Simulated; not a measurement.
**ScCo: what a guessed cell relaxes into**

The task: take a trial cell of ScCo to zero force and stress.

Method: DFT PBE, scalar-relativistic, plane waves, PAW.

**1. The structure to begin with**

It takes space group F-43m (No. 216, cubic). Conventional cell: a = 5.066 Å, b = 5.066 Å, c = 5.066 Å, α = 90.00°, β = 90.00°, γ = 90.00°. Around Sc (site symmetry -43m) lie 4 Co at 2.19 Å. Around Co (site symmetry -43m) lie 4 Sc at 2.19 Å.

Coordinates:

```cif
data_structure
_symmetry_space_group_name_H-M 'P 1'
_symmetry_Int_Tables_number 1
_cell_length_a 3.5824
_cell_length_b 3.5824
_cell_length_c 3.5824
_cell_angle_alpha 60.000
_cell_angle_beta 60.000
_cell_angle_gamma 60.000
_cell_volume 32.51
loop_
_atom_site_label
_atom_site_type_symbol
_atom_site_fract_x
_atom_site_fract_y
_atom_site_fract_z
_atom_site_occupancy
Sc1 Sc 0.75000 0.75000 0.75000 1
Co1 Co 0.00000 0.00000 0.00000 1
```

A structure generator made this guess: species swapped into a database cell of CdTe (F-43m, No. 216), with Co on the Cd sites and Sc on the Te sites. Lengths come from tabulated atomic sizes and are only a guess.

**2. The guess as it stands, on a coarse mesh**

input.yaml

```yaml
crystal:
  lattice:
    - [0.0, 2.53315129, 2.53315129]
    - [2.53315129, 0.0, 2.53315129]
    - [2.53315129, 2.53315129, 0.0]
  atoms:
    - { symbol: Sc, position: [0.75, 0.75, 0.75] }
    - { symbol: Co, position: [0.0, 0.0, 0.0], spin: 3.0 }
basis:
  ecutwfc: 420
kpoints:
  mp_grid: { grid: [6, 6, 6] }
hamiltonian:
  xc: pbe
scf:
  occupations: { method: gaussian, width: 0.1 }
  lower_state_search: "off"
output:
  forces: true
  stress: true
  eigenvalues: true
  populations: true
magnetization:
  spin_polarized: true
```

Launch:

```bash
$ dft run input.yaml --threads 1 --pin off --max-ram 2560MiB --backend cpu --events-out ev --progress --plain --runs-dir out
```

The program printed (excerpt; [...] marks lines left out):

```text
Warning: RAYON_NUM_THREADS=1 ignored (pool sized by the plan → 1); use --threads N
[...]
Pseudopotentials: kind: paw
Pseudopotential: Sc, paw, valence charge 11, recommended cutoff 420 eV (normal), Sc.paw
Pseudopotential: Co, paw, valence charge 17, recommended cutoff 420 eV (normal), Co.paw
Functional definition: PBE
[...]
Crystal: 2 atoms, lattice volume = 32.510 Å³
Basis set: ecut = 420 eV, 609 PW (Γ), exchange–correlation on 48×48×48 points (8 copies of the dense FFT grid, shifted against one another)
Bands: 20, of which v1, the nominal top of the filled ones, is band 14 counted from 1 (13 counted from 0)
Symmetry: 24 space group operations
Space group: F-43m (ITA 216), of the structure as read, at distance tolerance 3.2e-5 Å
Magnetic group: BNS 216.74 (UNI 1576), of the structure as read, at distance tolerance 3.2e-5 Å
k-points: 16 of 216 (time reversal used)
[...]
Starting moments: Σ|m| = 3 μB on 1 of 2 sites
[...]
SCF iter   1: F=—  HF=-7260.202415 eV  |F-HF|=—  |Δ(HF+E_count)|=         —  Δρ=3.29e-1 (↑7.59e-2 ↓3.29e-1)  dr2=2.04e1  dr2_m=1.15e1  M=0.155 μB ∫|m|=0.733 μB  β_m=0.30  ethr=3.10e-3  ⟨swp⟩=4.9  Hψ=2517  notcnv=0
[...]
spin=Collinear: Kerker preconditioning applied to the charge; magnetization (m = ρ↑ − ρ↓) channel mixes plain (no charge-response kernel on spin).
[...]
spin-set hold released at iteration 7 (the charge has settled, or the pull on large starting moments outlasts its swing): the magnetisation degrees of freedom join the quasi-Newton model from the next iteration; the mixer history was flushed
[...]
SCF iter  18: F=-7259.345329 eV  HF=-7259.345329 eV  |F-HF|=4.97e-10  |Δ(HF+E_count)|=  4.23e-10  Δρ=8.26e-7 (↑8.07e-7 ↓8.26e-7)  dr2=7.55e-10  dr2_m=9.03e-13  M=0.000 μB ∫|m|=0.000 μB  ethr=1.11e-11  ⟨swp⟩=1.3  Hψ=1484  notcnv=0
WARN: the starting moments were not kept: the SCF closed with an absolute magnetisation of 2.2e-6 μB, where they sum to 3 μB in size (1 site). That is at most 0.1 of that sum. Measured as dr2_m measures the in/out step, that magnetisation stands 1.7e-12 eV from none, at or under the [...]
SCF converged after 18 iterations
Magnetization: 0.0000 μB (14.0000 up, 14.0000 down)
Absolute magnetization: 0.0000 μB (∫|ρ↑−ρ↓|, with the PAW one-centre terms)
Spin contamination: 0.0000 ħ² per cell (⟨S²⟩ above its minimum at these occupations)
Per-site moments (μB) at R_I (Å): [(4.416188889005074e-7, 0.9049315146173453), (-6.111107028070631e-7, 0.9049315146173453)]
Free energy (F): -7259.345329 eV
[...]
E sigma→0 (E₀):  -7259.343035 eV
Entropy (-TS):   -0.004588 eV (-2.294 meV/atom)
Fermi energy:    12.957417 eV
[...]
--- Forces (eV/Å), atoms counted from 1 ---
  atom   1  Sc    -0.00000000     0.00000000     0.00000000
  atom   2  Co     0.00000000    -0.00000000     0.00000000
[...]
--- Stress (GPa, compression-positive) ---
       26.872390      -0.000000       0.000000
       -0.000000      26.872390      -0.000000
        0.000000      -0.000000      26.872390
  P = ⅓ Tr σ = 26.8724 GPa (268.724 kbar)
--- Band table (eV; the first three rows and the last of 32) ---
  k-point 0 ↑: bands = ["-81.0836", "-44.4994", "-44.4994", "-44.4994", "-35.4308", "-14.1703", "-14.1703", "-14.1703", "7.2300", "11.0792", "11.0792", "11.7053", "11.7053", "11.7053", "14.7118", "14.7118", "14.7118", "17.5506", "17.5506", "25.6265"]
[...]
--- Löwdin populations: 2 sites ---
  site symbol       q [e]    m [muB]
     0     Sc     10.7647     0.0000
     1     Co     17.1088    -0.0000
  spilling = 0.004517 (of n_electrons = 28.000000)
```

Wall time 2.2 s (1 thread of Intel Xeon 6975P-C (Granite Rapids), shared host); peak memory 0.36 GiB.

Per atom:

```csv
atom,Löwdin electrons
Sc1,10.76
Co2,17.11
```

From the probe: pressure 26.9 GPa, largest force 0.00 eV/Å, gap on this mesh none (metal). A cheap, loose relaxation comes first.

**3. A loose first relaxation**

Changes to input.yaml since step 2:

```diff
@@ -24 +24,6 @@
   spin_polarized: true
+relax:
+  adjacent_minimum: "off"
+  f_tol: 0.04
+  max_steps: 70
+  cell: { stress_tol: 0.4 }
```

Launch:

```bash
$ dft run input.yaml --threads 1 --pin off --max-ram 2560MiB --backend cpu --events-out ev --progress --plain --runs-dir out
```

The program printed:

```text
Warning: RAYON_NUM_THREADS=1 ignored (pool sized by the plan → 1); use --threads N
Engine: dft, x86_64-unknown-linux-gnu
[... 4 set-up lines as earlier in the session ...]
  parameter kappa = 0.804
  parameter beta = 0.06672455060314922
  exchange = pbe_x(kappa = kappa, mu = beta*pi^2/3)
  correlation = pbe_c(beta = beta)
Crystal: 2 atoms, lattice volume = 32.510 Å³
Basis set: ecut = 420 eV, 609 PW (Γ), exchange–correlation on 48×48×48 points (8 copies of the dense FFT grid, shifted against one another)
Bands: 20, of which v1, the nominal top of the filled ones, is band 14 counted from 1 (13 counted from 0)
[... 2 set-up lines as earlier in the session ...]
Magnetic group: BNS 216.74 (UNI 1576), of the structure as read, at distance tolerance 3.2e-5 Å
k-points: 16 of 216 (time reversal used)
Non-local potential: Sc, projectors of the file, l = 0: 3, l = 1: 2, l = 2: 3, l = 3: 1
Non-local potential: Co, projectors of the file, l = 0: 3, l = 1: 2, l = 2: 3, l = 3: 1
PAW form: soft (Blöchl's): semilocal exchange-correlation on the pseudo side does not see the compensation charge
PAW one-centre angular grid: Sc, 590 points (default); XC on 64 Gauss nodes
PAW one-centre angular grid: Co, 590 points (default); XC on 64 Gauss nodes
Initial density: superposition of atomic densities (chi_scale 0.1, normalization cell)
Starting moments: Σ|m| = 3 μB on 1 of 2 sites
Initial wavefunctions: pseudopotential atomic-orbital guess
Functional: x = pbe(κ = 0.804, μ = 0.2195149727645171), c = pbe(β = 0.06672455060314922)
SCF iter   1: F=—  HF=-7260.202412 eV  |F-HF|=—  |Δ(HF+E_count)|=         —  Δρ=3.29e-1 (↑7.59e-2 ↓3.29e-1)  dr2=2.04e1  dr2_m=1.15e1  M=0.155 μB ∫|m|=0.733 μB  β_m=0.30  ethr=3.10e-3  ⟨swp⟩=4.9  Hψ=2516  notcnv=0
preconditioner: auto → none  [insulator: Δε(μ)=0.143 eV  Ē_g=14.700 eV  σ=0.100 eV  W_gap=0.62  n_scr=14 (ndim 8)  ℏωp=27.6 eV  f_vac=0.000  D(μ)=0.73/eV (n_scr^D=0)  ε∞_Penn≈4.5]
SCF iter   2: F=—  HF=-7268.371653 eV  |F-HF|=—  |Δ(HF+E_count)|=    8.17e0  Δρ=4.48e-1 (↑4.48e-1 ↓3.18e-1)  dr2=1.55e2  dr2_m=1.74e0  M=1.918 μB ∫|m|=2.698 μB  β_m=0.30  ethr=3.10e-3  ⟨swp⟩=3.5  Hψ=1707  notcnv=0  defer=36
preconditioner: auto → Kerker (q_TF=auto, 2.661 Å⁻¹)  [metal: Δε(μ)=0.063 eV  Ē_g=4.929 eV  σ=0.100 eV  W_gap=0.34  n_scr=14 (ndim 8)  ℏωp=22.6 eV  f_vac=0.000  D(μ)=2.10/eV (n_scr^D=14)]
spin=Collinear: Kerker preconditioning applied to the charge; magnetization (m = ρ↑ − ρ↓) channel mixes plain (no charge-response kernel on spin).
SCF iter   3: F=—  HF=-7258.346073 eV  |F-HF|=—  |Δ(HF+E_count)|=    1.00e1  Δρ=2.18e-1 (↑1.30e-1 ↓2.18e-1)  dr2=3.23e0  dr2_m=8.95e0  M=0.218 μB ∫|m|=1.175 μB  β_m=0.30  ethr=3.10e-3  ⟨swp⟩=3.2  Hψ=1700  notcnv=0  defer=32
SCF iter   4: F=—  HF=-7258.128895 eV  |F-HF|=—  |Δ(HF+E_count)|=   2.17e-1  Δρ=1.55e-1 (↑1.55e-1 ↓1.05e-1)  dr2=5.78e-1  dr2_m=4.98e0  M=0.805 μB ∫|m|=1.676 μB  β_m=0.30  ethr=3.10e-3  ⟨swp⟩=2.1  Hψ=1048  notcnv=0  defer=35
SCF iter   5: F=—  HF=-7258.676277 eV  |F-HF|=—  |Δ(HF+E_count)|=   5.47e-1  Δρ=1.90e-1 (↑9.47e-2 ↓1.90e-1)  dr2=2.57e0  dr2_m=5.97e0  M=0.142 μB ∫|m|=1.108 μB  β_m=0.30  ethr=2.06e-3  ⟨swp⟩=2.1  Hψ=1034  notcnv=0  defer=33
SCF iter   6: F=—  HF=-7258.480537 eV  |F-HF|=—  |Δ(HF+E_count)|=   1.96e-1  Δρ=1.27e-1 (↑1.27e-1 ↓9.96e-2)  dr2=2.33e-1  dr2_m=3.81e0  M=0.425 μB ∫|m|=1.498 μB  β_m=0.30  ethr=2.06e-3  ⟨swp⟩=2.0  Hψ=1028  notcnv=0  defer=33
SCF iter   7: F=—  HF=-7258.748011 eV  |F-HF|=—  |Δ(HF+E_count)|=   2.67e-1  Δρ=1.12e-1 (↑9.97e-2 ↓1.12e-1)  dr2=4.58e-2  dr2_m=3.34e0  M=0.128 μB ∫|m|=1.190 μB  β_m=0.30  ethr=8.31e-4  ⟨swp⟩=1.5  Hψ=817  notcnv=0  defer=33
Mixer restart at iter 7: flushing history
spin-set hold released at iteration 7 (the charge has settled, or the pull on large starting moments outlasts its swing): the magnetisation degrees of freedom join the quasi-Newton model from the next iteration; the mixer history was flushed
SCF iter   8: F=—  HF=-7258.957508 eV  |F-HF|=—  |Δ(HF+E_count)|=   2.09e-1  Δρ=8.66e-2 (↑8.66e-2 ↓8.08e-2)  dr2=7.75e-3  dr2_m=2.09e0  M=0.073 μB ∫|m|=1.052 μB  β_m=0.63  ethr=1.63e-4  ⟨swp⟩=2.0  Hψ=900  notcnv=0  defer=33
SCF iter   9: F=—  HF=-7259.882726 eV  |F-HF|=—  |Δ(HF+E_count)|=   9.25e-1  Δρ=1.02e-1 (↑5.95e-2 ↓1.02e-1)  dr2=5.86e0  dr2_m=1.40e-1  M=-0.049 μB ∫|m|=0.312 μB  β_m=0.43  ethr=2.77e-5  ⟨swp⟩=3.2  Hψ=1629  notcnv=0  defer=33
SCF iter  10: F=—  HF=-7259.325516 eV  |F-HF|=—  |Δ(HF+E_count)|=   5.57e-1  Δρ=9.21e-3 (↑9.21e-3 ↓6.37e-3)  dr2=3.13e-3  dr2_m=1.70e-2  M=-0.073 μB ∫|m|=0.287 μB  β_m=0.71  ethr=2.77e-5  ⟨swp⟩=3.4  Hψ=1787  notcnv=0  defer=32
SCF iter  11: F=—  HF=-7259.339119 eV  |F-HF|=—  |Δ(HF+E_count)|=   1.36e-2  Δρ=4.53e-3 (↑4.53e-3 ↓3.73e-3)  dr2=1.99e-4  dr2_m=5.03e-3  M=-0.042 μB ∫|m|=0.161 μB  β_m=0.86  ethr=1.12e-5  ⟨swp⟩=2.4  Hψ=1047  notcnv=0  defer=32
SCF iter  12: F=—  HF=-7259.345256 eV  |F-HF|=—  |Δ(HF+E_count)|=   6.14e-3  Δρ=9.36e-4 (↑9.36e-4 ↓3.67e-4)  dr2=3.43e-4  dr2_m=5.60e-5  M=-0.007 μB ∫|m|=0.019 μB  β_m=0.93  ethr=7.12e-7  ⟨swp⟩=3.0  Hψ=1178  notcnv=0  defer=32
SCF iter  13: F=—  HF=-7259.345354 eV  |F-HF|=—  |Δ(HF+E_count)|=   9.76e-5  Δρ=4.57e-4 (↑4.36e-4 ↓4.57e-4)  dr2=1.86e-4  dr2_m=1.21e-6  M=-0.001 μB ∫|m|=0.002 μB  β_m=0.96  ethr=7.12e-7  ⟨swp⟩=2.3  Hψ=894  notcnv=0  defer=32
SCF iter  14: F=—  HF=-7259.345354 eV  |F-HF|=—  |Δ(HF+E_count)|=   1.87e-7  Δρ=3.25e-4 (↑2.84e-4 ↓3.25e-4)  dr2=8.17e-5  dr2_m=2.98e-7  M=-0.000 μB ∫|m|=0.001 μB  β_m=0.78  ethr=6.64e-7  ⟨swp⟩=1.0  Hψ=607  notcnv=0  defer=32
SCF iter  15: F=—  HF=-7259.345329 eV  |F-HF|=—  |Δ(HF+E_count)|=   2.51e-5  Δρ=2.54e-5 (↑2.54e-5 ↓9.87e-6)  dr2=3.00e-7  dr2_m=5.96e-8  M=-0.000 μB ∫|m|=0.000 μB  β_m=0.89  ethr=2.92e-7  ⟨swp⟩=1.5  Hψ=665  notcnv=0  defer=32
iter 16 did not close the SCF: its close was put off for a magnetic moment that had not settled (scf_convergence_deferred on its scf_iter line)
SCF iter  16: F=-7259.345329 eV  HF=-7259.345329 eV  |F-HF|=1.23e-8  |Δ(HF+E_count)|=   2.83e-8  Δρ=6.90e-6 (↑3.89e-6 ↓6.90e-6)  dr2=3.03e-8  dr2_m=1.70e-9  M=-0.000 μB ∫|m|=0.000 μB  β_m=0.94  ethr=3.57e-10  ⟨swp⟩=9.5  Hψ=2845  notcnv=0
iter 17 did not close the SCF: its close was put off for a magnetic moment that had not settled (scf_convergence_deferred on its scf_iter line)
SCF iter  17: F=-7259.345329 eV  HF=-7259.345329 eV  |F-HF|=1.14e-9  |Δ(HF+E_count)|=   1.17e-9  Δρ=2.68e-6 (↑2.68e-6 ↓1.12e-6)  dr2=3.20e-9  dr2_m=3.74e-10  M=0.000 μB ∫|m|=0.000 μB  β_m=0.97  ethr=1.08e-10  ⟨swp⟩=2.0  Hψ=1758  notcnv=0
SCF iter  18: F=-7259.345329 eV  HF=-7259.345329 eV  |F-HF|=5.15e-10  |Δ(HF+E_count)|=  4.22e-10  Δρ=8.34e-7 (↑8.29e-7 ↓8.34e-7)  dr2=7.80e-10  dr2_m=9.11e-13  M=0.000 μB ∫|m|=0.000 μB  ethr=1.14e-11  ⟨swp⟩=1.3  Hψ=1477  notcnv=0
WARN: the starting moments were not kept: the SCF closed with an absolute magnetisation of 2.5e-6 μB, where they sum to 3 μB in size (1 site). That is at most 0.1 of that sum. Measured as dr2_m measures the in/out step, that magnetisation stands 2.3e-12 eV from none, at or under the dr2_threshold of 1.0e-7 eV: it is no larger than a step whose dr2_m would equal this threshold. The system may hold no moment; this SCF shows only that its start led to no more than that. To try another start: raise the starting moments (crystal.atoms[].spin, magnetization.per_species, magnetization.initial_magnetization, or on a non-collinear deck that types none of these the spinor_matrix: blocks that start its atoms; where the total moment is fixed, keep their sum and leave initial_magnetization as it is; typed ones take the place of any that the run laid by itself, positive ones on a crystal's lanthanoids without a Hubbard term where scf.initial_density.shell_occupations: [] is typed) or, if the notice of its spin-set hold's release reads "site moments contracting" or "site moments show no strong build", lengthen the hold (scf.mixing.spin_hold: { on: { confirm: 4 } }). Each may lead to a state that holds a moment. A second SCF, from the converged charge density, with the starting moments and any scf.initial_density.shell_occupations laid on it anew, would have followed, and was not run: the deck does not ask for one (magnetization.retry_lost_moments is false, the default). To let it run, set magnetization.retry_lost_moments: true and run the deck again, where that key's refused combinations let it; where memory then withholds it, that run's warning says so.
SCF 1 converged in 18 iterations: F = -7259.345329 eV  dr2 = 7.80e-10
relax step   1: F+E_penalty+E_count = -7259.34532897 eV  Δ(F+E_penalty+E_count) = +0.000e0 eV  max|allowed force component| = 7.216e-16 eV/Å  Δτ_max = 0.0000 Å  P = +26.872 GPa  Ω = 32.510 Å³  (18 SCF iters, dr2 threshold 1.00e-7 eV, accepted)
[... from here on, the SCF cycles and remarks between the steps are left out ...]
relax step   2: F+E_penalty+E_count = -7259.85920600 eV  Δ(F+E_penalty+E_count) = -5.139e-1 eV  max|allowed force component| = 6.384e-16 eV/Å  Δτ_max = 0.0000 Å  P = +11.360 GPa  Ω = 36.980 Å³  energy of the carried Pulay correction = -1.902e-3 eV  (12 SCF iters, dr2 threshold 2.00e-7 eV, accepted)
relax step   3: F+E_penalty+E_count = -7260.02168432 eV  Δ(F+E_penalty+E_count) = -1.625e-1 eV  max|allowed force component| = 3.238e-16 eV/Å  Δτ_max = 0.0000 Å  P = +1.882 GPa  Ω = 41.108 Å³  energy of the carried Pulay correction = -3.456e-3 eV  (13 SCF iters, dr2 threshold 2.00e-7 eV, accepted)
relax step   4: F+E_penalty+E_count = -7260.02701853 eV  Δ(F+E_penalty+E_count) = -5.334e-3 eV  max|allowed force component| = 5.644e-16 eV/Å  Δτ_max = 0.0000 Å  P = +0.081 GPa  Ω = 42.039 Å³  energy of the carried Pulay correction = -3.782e-3 eV  (11 SCF iters, dr2 threshold 2.00e-7 eV, accepted)
relax step   5: F+E_penalty+E_count = -7260.05902691 eV  Δ(F+E_penalty+E_count) = -3.201e-2 eV  max|allowed force component| = 5.921e-16 eV/Å  Δτ_max = 0.0000 Å  P = +1.774 GPa  Ω = 42.039 Å³  stress off target by 1.77e0 GPa  SCF on the basis re-selected at this cell (its energy is not comparable with the rows above)  (9 SCF iters)
relax step   6: F+E_penalty+E_count = -7260.06537661 eV  Δ(F+E_penalty+E_count) = -6.350e-3 eV  max|allowed force component| = 5.366e-16 eV/Å  Δτ_max = 0.0000 Å  P = +0.518 GPa  Ω = 42.985 Å³  energy of the carried Pulay correction = -3.459e-4 eV  (11 SCF iters, dr2 threshold 2.00e-7 eV, accepted)
relax step   7: F+E_penalty+E_count = -7260.06587546 eV  Δ(F+E_penalty+E_count) = -4.989e-4 eV  max|allowed force component| = 6.338e-16 eV/Å  Δτ_max = 0.0000 Å  P = +0.035 GPa  Ω = 43.379 Å³  energy of the carried Pulay correction = -5.228e-4 eV  (12 SCF iters, dr2 threshold 2.00e-7 eV, accepted)
relax step   8: F+E_penalty+E_count = -7260.06632757 eV  Δ(F+E_penalty+E_count) = -4.521e-4 eV  max|allowed force component| = 5.875e-16 eV/Å  Δτ_max = 0.0000 Å  P = +0.020 GPa  Ω = 43.379 Å³  stress off target by 2.01e-2 GPa  SCF on the basis re-selected at this cell (its energy is not comparable with the rows above)  (7 SCF iters)
basis re-selected at this cell: Δ(F+E_penalty+E_count) = -4.521e-4 eV, ΔP = -0.015 GPa vs the last step (what re-selecting the basis moved, of the pressure what is left beyond the Pulay correction that the steps carried, after the strain that the cell walked since its last selection, with what the two solves' SCF thresholds leave and, on support functions, any second-order correction that the steps lacked; it is no measure of the basis error at this ecutwfc). This SCF's stress stands 2.01e-2 GPa from its target on what of the cell is left free (relax.cell.stress_tol is 4.00e-1 GPa) and its largest allowed force component is 5.87e-16 eV/Å (relax.f_tol is 4.00e-2 eV/Å): within both
SCF converged after 7 iterations
Magnetization: -0.0000 μB (14.0000 up, 14.0000 down)
Absolute magnetization: 0.0000 μB (∫|ρ↑−ρ↓|, with the PAW one-centre terms)
Spin contamination: 0.0000 ħ² per cell (⟨S²⟩ above its minimum at these occupations)
Per-site moments (μB) at R_I (Å): [(6.462385875476027e-7, 0.996256386301158), (-2.2193931042425083e-6, 0.996256386301158)]
Free energy (F): -7260.066328 eV
Harris-Foulkes:  -7260.066328 eV  (|F-HF|=8.06e-10)
Internal energy: -7260.062575 eV  (E = F + TS)
E sigma→0 (E₀):  -7260.064451 eV
Entropy (-TS):   -0.003753 eV (-1.876 meV/atom)
Fermi energy:    8.612274 eV
--- Per-component energies (eV) ---
  E_band       = -557.457232
  E_kinetic    = 725.019897
  E_local      = -5079.569125  (includes V_loc(G=0)·N_el)
  E_nonlocal   = 548.483494
  E_hartree    = 2104.137361
  E_xc         = -262.226465
  E_vxc        = -332.778770  (∫ρ·V_xc dr)
  E_paw        = -2482.222755  (= ΣΔE_a)
  E_vpaw       = -626.890237  (= ΣTr[D̂ρ^β])
  E_aug_tail   = 0.000090  (compensation charges beyond the density's cutoff)
  E_ewald      = -2813.685071
  E_smearing   = -0.003753  (= −TS)
  E_closure    = -0.000000  (closes the sum)
  Σ components = -7260.066328   (vs F -7260.066328, Δ=0.00e0)
--- Forces (eV/Å), atoms counted from 1 ---
  atom   1  Sc    -0.00000000    -0.00000000    -0.00000000
  atom   2  Co     0.00000000    -0.00000000    -0.00000000
  max |Σ_I F_I| component: 5.27e-16 eV/Å
--- Stress (GPa, compression-positive) ---
        0.020064       0.000000       0.000000
        0.000000       0.020064       0.000000
        0.000000       0.000000       0.020064
  P = ⅓ Tr σ = 0.0201 GPa (0.201 kbar)
--- Band table (eV; the first three rows and the last of 32) ---
  k-point 0 ↑: bands = ["-84.7325", "-48.1031", "-48.1031", "-48.1031", "-39.9847", "-18.6566", "-18.6566", "-18.6566", "3.9108", "7.8609", "7.8609", "8.1120", "8.1120", "8.1120", "10.4792", "10.4792", "10.4792", "12.5395", "12.5395", "19.5029"]
  k-point 1 ↑: bands = ["-84.7324", "-48.1039", "-48.1032", "-48.1032", "-39.9824", "-18.6709", "-18.6580", "-18.6580", "4.3566", "7.7639", "7.7639", "8.1091", "8.2456", "8.2456", "10.0243", "10.5880", "10.5880", "12.4719", "12.4719", "17.4297"]
  k-point 2 ↑: bands = ["-84.7323", "-48.1056", "-48.1033", "-48.1033", "-39.9777", "-18.6993", "-18.6608", "-18.6608", "5.5520", "7.7799", "7.7799", "8.0996", "8.2483", "8.2483", "9.0380", "10.8398", "10.8398", "12.4590", "12.4590", "14.5510"]
  k-point 15 ↓: bands = ["-84.7323", "-48.1067", "-48.1040", "-48.1038", "-39.9724", "-18.7049", "-18.6823", "-18.6723", "7.1669", "7.1928", "8.1769", "8.1864", "8.2972", "8.4801", "9.1649", "10.8323", "11.4205", "12.6220", "12.7546", "13.1690"]
--- Relaxed structure (6 steps of the walk, 6 accepted, 2 SCFs on fresh bases) ---
  F+E_penalty+E_count = -7260.06632757 eV   max|allowed force component| = 5.875e-16 eV/Å   (the final SCF, on the basis selected at the relaxed cell)
  cell:  # Å, volume = 43.3790 Å³
    - [-1.102724839872105e-32, 2.788794631819915, 2.788794631819915]
    - [2.788794631819915, -9.398845218331684e-33, 2.788794631819915]
    - [2.788794631819915, 2.788794631819915, -2.6086188666265736e-32]
  atoms:
    - { symbol: Sc, position: [0.7499999999999999, 0.7499999999999999, 0.7499999999999999] }
    - { symbol: Co, position: [-1.7740103224957988e-33, 2.1288123869949588e-33, 2.838416515993278e-33] }
--- Löwdin populations: 2 sites ---
  site symbol       q [e]    m [muB]
     0     Sc     10.5820     0.0000
     1     Co     17.2421    -0.0000
  spilling = 0.006282 (of n_electrons = 28.000000)
```

Run time: 22 s. Hardware: 1 thread of Intel Xeon 6975P-C (Granite Rapids), shared host; peak memory 0.4 GiB.

Relaxation path:

| step | energy from step 1 (eV/cell) | largest force component (eV/Å) | pressure (GPa) | volume (Å³) |
| --- | --- | --- | --- | --- |
| 1 | 0.0000 | 0.0000 | 26.87 | 32.51 |
| 2 | -0.5139 | 0.0000 | 11.36 | 36.98 |
| 3 | -0.6764 | 0.0000 | 1.88 | 41.11 |
| 4 | -0.6817 | 0.0000 | 0.08 | 42.04 |
| 5 | -0.7137 | 0.0000 | 1.77 | 42.04 |
| 6 | -0.7200 | 0.0000 | 0.52 | 42.98 |
| 7 | -0.7205 | 0.0000 | 0.03 | 43.38 |
| 8 | -0.7210 | 0.0000 | 0.02 | 43.38 |

Step 1 is the start. Steps 5, 8 each repeat the geometry before them on a plane-wave basis chosen anew, so the energy can jump there without any move.

Lengths and angles in the start's conventional setting:

|  | before | after | change |
| --- | --- | --- | --- |
| a (Å) | 5.066 | 5.578 | +10.1 % |
| b (Å) | 5.066 | 5.578 | +10.1 % |
| c (Å) | 5.066 | 5.578 | +10.1 % |
| volume (Å³/atom) | 16.25 | 21.69 | +33.4 % |
| shortest distance (Å) | 2.194 | 2.415 | +10.1 % |
| space group (0.01 Å) | F-43m | F-43m | same |

The run keeps the 24 symmetry operations of the start, so it could not have lowered the symmetry.

Site by site:

```csv
atom,Löwdin electrons
Sc1,10.58
Co2,17.24
```

The Löwdin counts miss 0.18 of the 28 electrons, which the atomic orbitals do not span, so they are no charges.

(Continued in part 2 of 2.)
